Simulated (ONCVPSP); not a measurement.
**An ONCV potential for fluorine, from input to tests**

Aim: build the potential from the settings below, then test how well it stands in for the atom: other configurations, scattering, ghost states and the plane-wave cutoff that it needs.

Program: ONCVPSP 4.0.1.1 (patched build). Reference atom: PBEsol, scalar-relativistic, spherical and spin-unpolarised. All values are calculated.

## (1) Settings

The settings as typed:

- element: fluorine (F, Z = 9)
- type: optimised norm-conserving Vanderbilt (ONCV)
- frozen core: [He]
- valence charge: 7
- reference configuration: 2s2 2p5
- partial waves: 2s: rc 0.70 bohr, ncon 4, nbas 9, qcut 8.7 1/bohr, 2 projectors, debl 0.5 Ha; 2p: rc 1.75 bohr, ncon 4, nbas 7, qcut 9.6 1/bohr, 3 projectors, debl 0.5 Ha; d scattering state at 0.05 Ha: rc 1.80 bohr, ncon 3, nbas 6, qcut 5.1 1/bohr, 2 projectors, debl 3.1 Ha
- local potential: polynomial inside 0.60 bohr (lpopt 5, dvloc0 0 Ha)
- core correction: Teter function, fcfact 5.75, rcfact 1.15

## (2) Generation

The input, F.dat:

```
# ATOM AND REFERENCE CONFIGURATION
# atsym  z   nc   nv     iexc    psfile
  F 9.00    1    2  -116133      upf
#
#   n    l    f
    1    0    2.00
    2    0    2.00
    2    1    5.00
#
# PSEUDOPOTENTIAL AND OPTIMIZATION
# lmax
    2
#
#   l,   rc,      ep,       ncon, nbas, qcut
    0    0.70    0.00    4    9    8.70
    1    1.75    0.00    4    7    9.60
    2    1.80    0.05    3    6    5.10
#
# LOCAL POTENTIAL
# lloc, lpopt,  rc(5),   dvloc0
    4    5    0.60    0.00
#
# VANDERBILT-KLEINMAN-BYLANDER PROJECTORs
# l, nproj, debl
    0    2    0.50
    1    3    0.50
    2    2    3.10
#
# MODEL CORE CHARGE
# icmod, fcfact, rcfact
    3    5.75    1.15
#
# LOG DERIVATIVE ANALYSIS
# epsh1, epsh2, depsh
   -3.00    5.00    0.02
#
# OUTPUT GRID
# rlmax, drl
    6.00    0.01
#
# TEST CONFIGURATIONS
# ncnf
    4
# nvcnf
#   n    l    f
    2
    2    0    2.00
    2    1    4.00
#
    2
    2    0    2.00
    2    1    3.00
#
    2
    2    0    2.00
    2    1    2.00
#
    2
    2    0    2.00
    2    1    4.50
#
```

Run with:

```bash
$ oncvpsp.x < F.dat > F.out
```

Output in F.out (without the consistency checks and plot data):

```text
ONCVPSP  (Optimized Norm-Conservinng Vanderbilt PSeudopotential)
scalar-relativistic version 4.0.1.1, modified

#   n    l    f        energy (Ha)
    1    0    2.00    -2.4297297E+01
    2    0    2.00    -1.0922101E+00
    2    1    5.00    -4.0614829E-01

Reference configufation results
  iterations    20
  all-electron total energy (Ha)   -9.94479506D+01

Begin loop to  construct optimized pseudo wave functions
and semi-local pseudopoentials for all angular momenta

WARNING wellstate: negative energy specified for n= 3 l=  0
WARNING scattering state with energy  0.25000000
WARNING will be used for the first projector

   Wellstate for l =  0  n =  3
     eigenvalue =   0.2500
     asymptotic potential =   0.7500
     half-point radius =  4.7707

Calculating optimized projector #   1

 for l=   0

    Fraction of norm inside rc  0.269061
    Optimizing pswf for qcut=   8.67 a_B^-1,  ecut=  37.60 Ha
    Residual kinetic energy error=  6.05D-03 Ha

    Energy error per electron        Cutoff
         Ha          eV             Ha
         0.01000     0.27211       33.56
         0.00100     0.02721      153.51
         0.00010     0.00272      454.39
         0.00001     0.00027      522.15

Calculating optimized projector #   2

 for l=   0

    Fraction of norm inside rc  0.029182
    Optimizing pswf for qcut=   8.67 a_B^-1,  ecut=  37.60 Ha
    Residual kinetic energy error=  8.41D-04 Ha

    Energy error per electron        Cutoff
         Ha          eV             Ha
         0.01000     0.27211       16.64
         0.00100     0.02721       36.14
         0.00010     0.00272      156.36
         0.00001     0.00027      593.91

   Wellstate for l =  1  n =  3
     eigenvalue =   0.0939
     asymptotic potential =   0.5939
     half-point radius = 12.7233

   Wellstate for l =  1  n =  4
     eigenvalue =   0.5939
     asymptotic potential =   1.0939
     half-point radius =  7.2111

Calculating optimized projector #   1

 for l=   1

    Fraction of norm inside rc  0.861447
    Optimizing pswf for qcut=   9.59 a_B^-1,  ecut=  46.01 Ha
    Residual kinetic energy error=  9.66D-09 Ha

    Energy error per electron        Cutoff
         Ha          eV             Ha
         0.01000     0.27211       21.98
         0.00100     0.02721       28.04
         0.00010     0.00272       32.96
         0.00001     0.00027       37.05

Calculating optimized projector #   2

 for l=   1

    Fraction of norm inside rc  0.022123
    Optimizing pswf for qcut=   9.59 a_B^-1,  ecut=  46.01 Ha
    Residual kinetic energy error=  1.50D-09 Ha

    Energy error per electron        Cutoff
         Ha          eV             Ha
         0.01000     0.27211       12.46
         0.00100     0.02721       20.56
         0.00010     0.00272       27.22
         0.00001     0.00027       32.75

Calculating optimized projector #   3

 for l=   1

    Fraction of norm inside rc  0.055409
    Optimizing pswf for qcut=   9.59 a_B^-1,  ecut=  46.01 Ha
    Residual kinetic energy error=  1.76D-08 Ha

    Energy error per electron        Cutoff
         Ha          eV             Ha
         0.01000     0.27211       17.42
         0.00100     0.02721       25.03
         0.00010     0.00272       31.32
         0.00001     0.00027       36.49

   Wellstate for l =  2  n =  3
     eigenvalue =   0.0500
     asymptotic potential =   0.5500
     half-point radius = 39.1928

   Wellstate for l =  2  n =  5
     eigenvalue =   3.1500
     asymptotic potential =   3.6500
     half-point radius =  3.7557

Calculating optimized projector #   1

 for l=   2

    Fraction of norm inside rc  0.000030
    Optimizing pswf for qcut=   5.09 a_B^-1,  ecut=  12.95 Ha
    Residual kinetic energy error=  6.83D-09 Ha

    Energy error per electron        Cutoff
         Ha          eV             Ha
         0.01000     0.27211        0.01
         0.00100     0.02721        0.08
         0.00010     0.00272        0.29
         0.00001     0.00027        1.08

Calculating optimized projector #   2

 for l=   2

    Fraction of norm inside rc  0.180388
    Optimizing pswf for qcut=   5.09 a_B^-1,  ecut=  12.95 Ha
    Residual kinetic energy error=  5.33D-03 Ha

    Energy error per electron        Cutoff
         Ha          eV             Ha
         0.01000     0.27211       11.45
         0.00100     0.02721       17.40
         0.00010     0.00272       49.41
         0.00001     0.00027       65.47

Construct Vanderbilt / Kleinmman-Bylander projectors

B matrix Hermiticity error, ll=   0
   1   2    5.7414E-05

  Orthonormal projector coefficients  1.2713E+02  1.1477E+01

B matrix Hermiticity error, ll=   1
   1   2    9.6205E-06
   1   3   -3.2112E-05
   2   3    3.4003E-06

  Orthonormal projector coefficients -2.1111E+00 -1.9851E+00  1.8065E+00

B matrix Hermiticity error, ll=   2
   1   2   -7.0117E-07

  Orthonormal projector coefficients -2.4281E+01 -1.8916E+00

Model core correction analysis
  based on d2Exc/dn_idn_j

d2excae - all-electron derivatives

   -5.397148D-02   -4.678444D-02
   -4.678586D-02   -4.581558D-02

d2excps - pseudofunction derivatives with no core correction

   -5.350032D-02   -4.868805D-02
   -4.868902D-02   -4.577845D-02

rms 2nd derivative error    1.366484E-03

rmatch, rhocmatch    0.3458   13.8136

Teter function model core charge with specified parameters

d2excps - pseudofunction derivatives with core correction

   -5.243392D-02   -4.850066D-02
   -4.850127D-02   -4.576372D-02

rms 2nd derivative error    1.436558E-03

Pseudoatom total energy  -23.491740

Diagnostic tests using Vanderbilt-Kleinman-Bylander pseudopotentials
  1 or more projectors used as specified by nproj input data

   l    rcore       rmatch      e in        delta e   norm test  slope test

   0   0.7004018   0.7216675  -1.0922101  -0.0000288   1.0000616   0.9999459
   0   0.7004018   0.7216675   0.2500000   0.0000297   1.0002390   1.0002390

   1   1.7596904   1.8131184  -0.4061483  -0.0000010   1.0000459   1.0000509
   1   1.7596904   1.8131184   0.0938517   0.0000002   1.0000870   1.0000870
   1   1.7596904   1.8131184   0.5938517   0.0000033   1.0000992   1.0000992

   2   1.8023046   1.8570265   0.0500000  -0.0000445   0.9999721   0.9999721
   2   1.8023046   1.8570265   3.1500000   0.0000136   0.9999850   0.9999850

 Testing for bound ghosts
   n   l    E NL Schr. Eq   E Basis Diag.   E Cutoff

   1   0       -1.092239       -0.975841    706.74

   2   1       -0.406149       -0.405704     97.79

       2                       -9.023018     55.42  WARNING - GHOST(-)

 Testing for highly-localized positive-energy ghosts
       l    <radius>/rc     E Basis Diag.   E Cutoff

       0        0.710534      665.421693    706.74  WARNING - GHOST(+)

Test configuration 0

   n   l     f        eae           eps        diff
   1   0  2.0000  -24.29729709
   2   0  2.0000   -1.09221012   -1.09223897   -2.88D-05
   2   1  5.0000   -0.40614829   -0.40614930   -1.01D-06

    Total energies and differences
      AE_ref= -9.94479506D+01  AE_tst= -9.94479506D+01  dif=  0.00D+00
      PS_ref= -2.34917398D+01  PS_tst= -2.34917398D+01  dif=  7.82D-14
      PSP excitation error= -7.82D-14

Test configuration 1

   n   l     f        eae           eps        diff
   1   0  2.0000  -25.05871057
   2   0  2.0000   -1.73391728   -1.73309168    8.26D-04
   2   1  4.0000   -1.03707069   -1.02993160    7.14D-03

    Total energies and differences
      AE_ref= -9.94479506D+01  AE_tst= -9.87380723D+01  dif=  7.10D-01
      PS_ref= -2.34917398D+01  PS_tst= -2.27844957D+01  dif=  7.07D-01
      PSP excitation error=  2.63D-03

Test configuration 2

   n   l     f        eae           eps        diff
   1   0  2.0000  -26.01773783
   2   0  2.0000   -2.48991970   -2.48123384    8.69D-03
   2   1  3.0000   -1.79621314   -1.76746737    2.87D-02

    Total energies and differences
      AE_ref= -9.94479506D+01  AE_tst= -9.73313756D+01  dif=  2.12D+00
      PS_ref= -2.34917398D+01  PS_tst= -2.13941554D+01  dif=  2.10D+00
      PSP excitation error=  1.90D-02

Test configuration 3

   n   l     f        eae           eps        diff
   1   0  2.0000  -27.15917811
   2   0  2.0000   -3.34176194   -3.31346147    2.83D-02
   2   1  2.0000   -2.66750771   -2.59536345    7.21D-02

    Total energies and differences
      AE_ref= -9.94479506D+01  AE_tst= -9.51084546D+01  dif=  4.34D+00
      PS_ref= -2.34917398D+01  PS_tst= -1.92194912D+01  dif=  4.27D+00
      PSP excitation error=  6.72D-02

Test configuration 4

   n   l     f        eae           eps        diff
   1   0  2.0000  -24.65183087
   2   0  2.0000   -1.39705573   -1.39723034   -1.75D-04
   2   1  4.5000   -0.70409978   -0.70186442    2.24D-03

    Total energies and differences
      AE_ref= -9.94479506D+01  AE_tst= -9.91719592D+01  dif=  2.76D-01
      PS_ref= -2.34917398D+01  PS_tst= -2.32161954D+01  dif=  2.76D-01
      PSP excitation error=  4.47D-04
```

It took 4.2 s on 1 thread of Neoverse-V1, shared host.

The projector energies used in the s channel were -1.092, 0.250 Ha; the program set a typed value aside.

Partial waves on a coarse radial grid (AE all-electron, PS pseudo):

```csv
r (bohr),2s AE,2s PS
0.090,-0.4514,0.1091
0.180,-0.2515,0.2337
0.270,0.1063,0.3771
0.360,0.4423,0.5428
0.450,0.7011,0.7069
0.540,0.8752,0.8639
0.630,0.9758,0.9747
0.720,1.0188,1.0187
0.810,1.0196,1.0195
0.900,0.9913,0.9913
0.990,0.9441,0.9441
1.080,0.8856,0.8855
1.170,0.8211,0.8211
1.260,0.7546,0.7545
1.350,0.6885,0.6885
1.440,0.6247,0.6247
1.530,0.5642,0.5642
1.620,0.5076,0.5076
1.710,0.4552,0.4552
1.800,0.4072,0.4071
1.890,0.3634,0.3633
1.980,0.3236,0.3236
2.070,0.2878,0.2877
2.160,0.2555,0.2555
2.250,0.2266,0.2265
2.340,0.2007,0.2007
```

Densities times 4π (e/bohr³); a dash where the program caps the true core:

| r (bohr) | pseudo valence | true core | model core |
| --- | --- | --- | --- |
| 0.090 | 3.86 | – | 67.49 |
| 0.270 | 10.36 | 49.07 | 17.17 |
| 0.450 | 15.92 | 2.494 | 0.6358 |
| 0.630 | 15.41 | 0.1375 | 0.001091 |
| 0.810 | 10.5 | 0.007982 | 1.191e-05 |
| 0.990 | 6.005 | 0.0004812 | 2.887e-07 |
| 1.170 | 3.243 | 3.007e-05 | 5.073e-07 |
| 1.350 | 1.775 | 1.927e-06 | 0 |
| 1.530 | 1.004 | 1.192e-07 | 0 |
| 1.710 | 0.5815 | 0 | 0 |
| 1.890 | 0.3417 | 0 | 0 |
| 2.070 | 0.2035 | 0 | 0 |
| 2.250 | 0.1228 | 0 | 0 |

## (3) Transferability, from the output's test configurations

Excitation and ionisation energies from 2s2 2p5, with the error of the potential.

```tsv
valence configuration	charge	ΔE all-electron (eV)	error AE − PS (meV)
2s2 2p4	+1	19.317	+72
2s2 2p3	+2	57.595	+517
2s2 2p2	+3	118.082	+1829
2s2 2p4.5	+0.5	7.510	+12
```

## (4) Scattering by logarithmic derivatives

Taken from the files of the generation run. The phase is arctan(r·R′/R) of the radial function R, unwrapped, with energies in Ha. A pole is an energy at which the radial function vanishes at the test radius. The pseudo phase is shifted by a multiple of π to meet the all-electron one at the reference energy. Levels narrower than the energy grid can be missing from the poles. The last column is the largest difference on the grid between −0.5 and +0.5 Ha.

| channel | radius (bohr) | reference (Ha) | poles AE | poles PS | window around the reference with phases within 0.05 rad (Ha) | largest difference near zero (rad) |
| --- | --- | --- | --- | --- | --- | --- |
| s | 0.71 | -1.09 | none | none | the whole range | 0.000 |
| p | 1.78 | -0.41 | -0.08, 4.73 | -0.08, 4.74 | the whole range | 0.000 |
| d | 1.82 | 0.05 | 3.31 | 3.31 | below 4.9 | 0.000 |

Phases (rad) along the scan:

```
E (Ha)    d AE    d PS    p AE    p PS
 -2.98   1.318   1.319   1.263   1.263
 -2.54   1.297   1.299   1.225   1.225
 -2.10   1.271   1.273   1.169   1.169
 -1.66   1.238   1.239   1.073   1.073
 -1.22   1.192   1.193   0.863   0.863
 -0.78   1.127   1.128   0.062   0.062
 -0.34   1.025   1.025  -1.297  -1.297
  0.10   0.844   0.844  -1.690  -1.690
  0.54   0.473   0.474  -1.924  -1.924
  0.98  -0.229  -0.225  -2.243  -2.243
  1.42  -0.875  -0.872  -2.922  -2.922
  1.86  -1.200  -1.198  -3.803  -3.803
  2.30  -1.368  -1.367  -4.230  -4.230
  2.74  -1.473  -1.473  -4.421  -4.421
  3.18  -1.551  -1.551  -4.527  -4.527
  3.62  -1.620  -1.619  -4.597  -4.597
  4.06  -1.693  -1.689  -4.649  -4.649
  4.50  -1.790  -1.776  -4.692  -4.691
  4.94  -1.962  -1.909  -4.730  -4.730
```

## (5) Plane-wave cutoff and ghosts

Read off the output, the cutoffs (Ha) at which the residual kinetic energy of the hardest occupied pseudo-wave falls to 1 and 0.1 mHa per electron: 154 Ha and 454 Ha.

The program's own ghost test: GHOST(-) flagged for d at -245.5 eV; GHOST(+) flagged for s at 18107.0 eV.

Cutoff (Ha) at which the first wave of each channel reaches a given error (Ha per electron):

```
  error      s     p    d
1.0e-02   33.6  22.0  0.0
3.2e-03   45.0  25.1  0.0
1.0e-03  153.5  28.0  0.1
3.2e-04  393.4  30.6  0.1
1.0e-04  454.4  33.0  0.3
3.2e-05  490.5  35.1  0.6
1.0e-05  522.1  37.1  1.1
```

## (6) Summary of results

```
                                                quantity                                                         value
  cutoffs for 1 and 0.1 mHa per electron, occupied waves                                             154 Ha and 454 Ha
                                            bound ghosts                                               d at -245.53 eV
                                          GHOST(+) flags  none at low energy (1 near or above the test basis's cutoff)
                            largest test error (AE − PS)                                        +1829 meV, for 2s2 2p2
largest phase difference near zero energy, channels read                                                     0.000 rad
 rms error of d²Exc/dn², without and with the model core                                             1.37 and 1.44 mHa
                 projector energies reset by the program                                           s: -1.092, 0.250 Ha
```

**Reading.** It has a bound ghost (d), a state that the atom doesn't have, and that rules the file out. The worst unpolarised test, 2s2 2p2, is off by 1829 meV on 118.1 eV; by total energies transferability rates as poor. That test lies far up in energy; among those under 40 eV, nearer to bonding, the largest error is 72 meV. By its cutoff, 154 Ha for the looser tolerance, it is very hard. The tighter tolerance needs 454 Ha, and converged work needs a cutoff nearer that. At the looser tolerance the 2s wave is the slowest; 2p needs 28 Ha. Near zero energy the phases of the channels with partial waves agree within 0.001 rad. All of this concerns the isolated atom, not yet a solid.
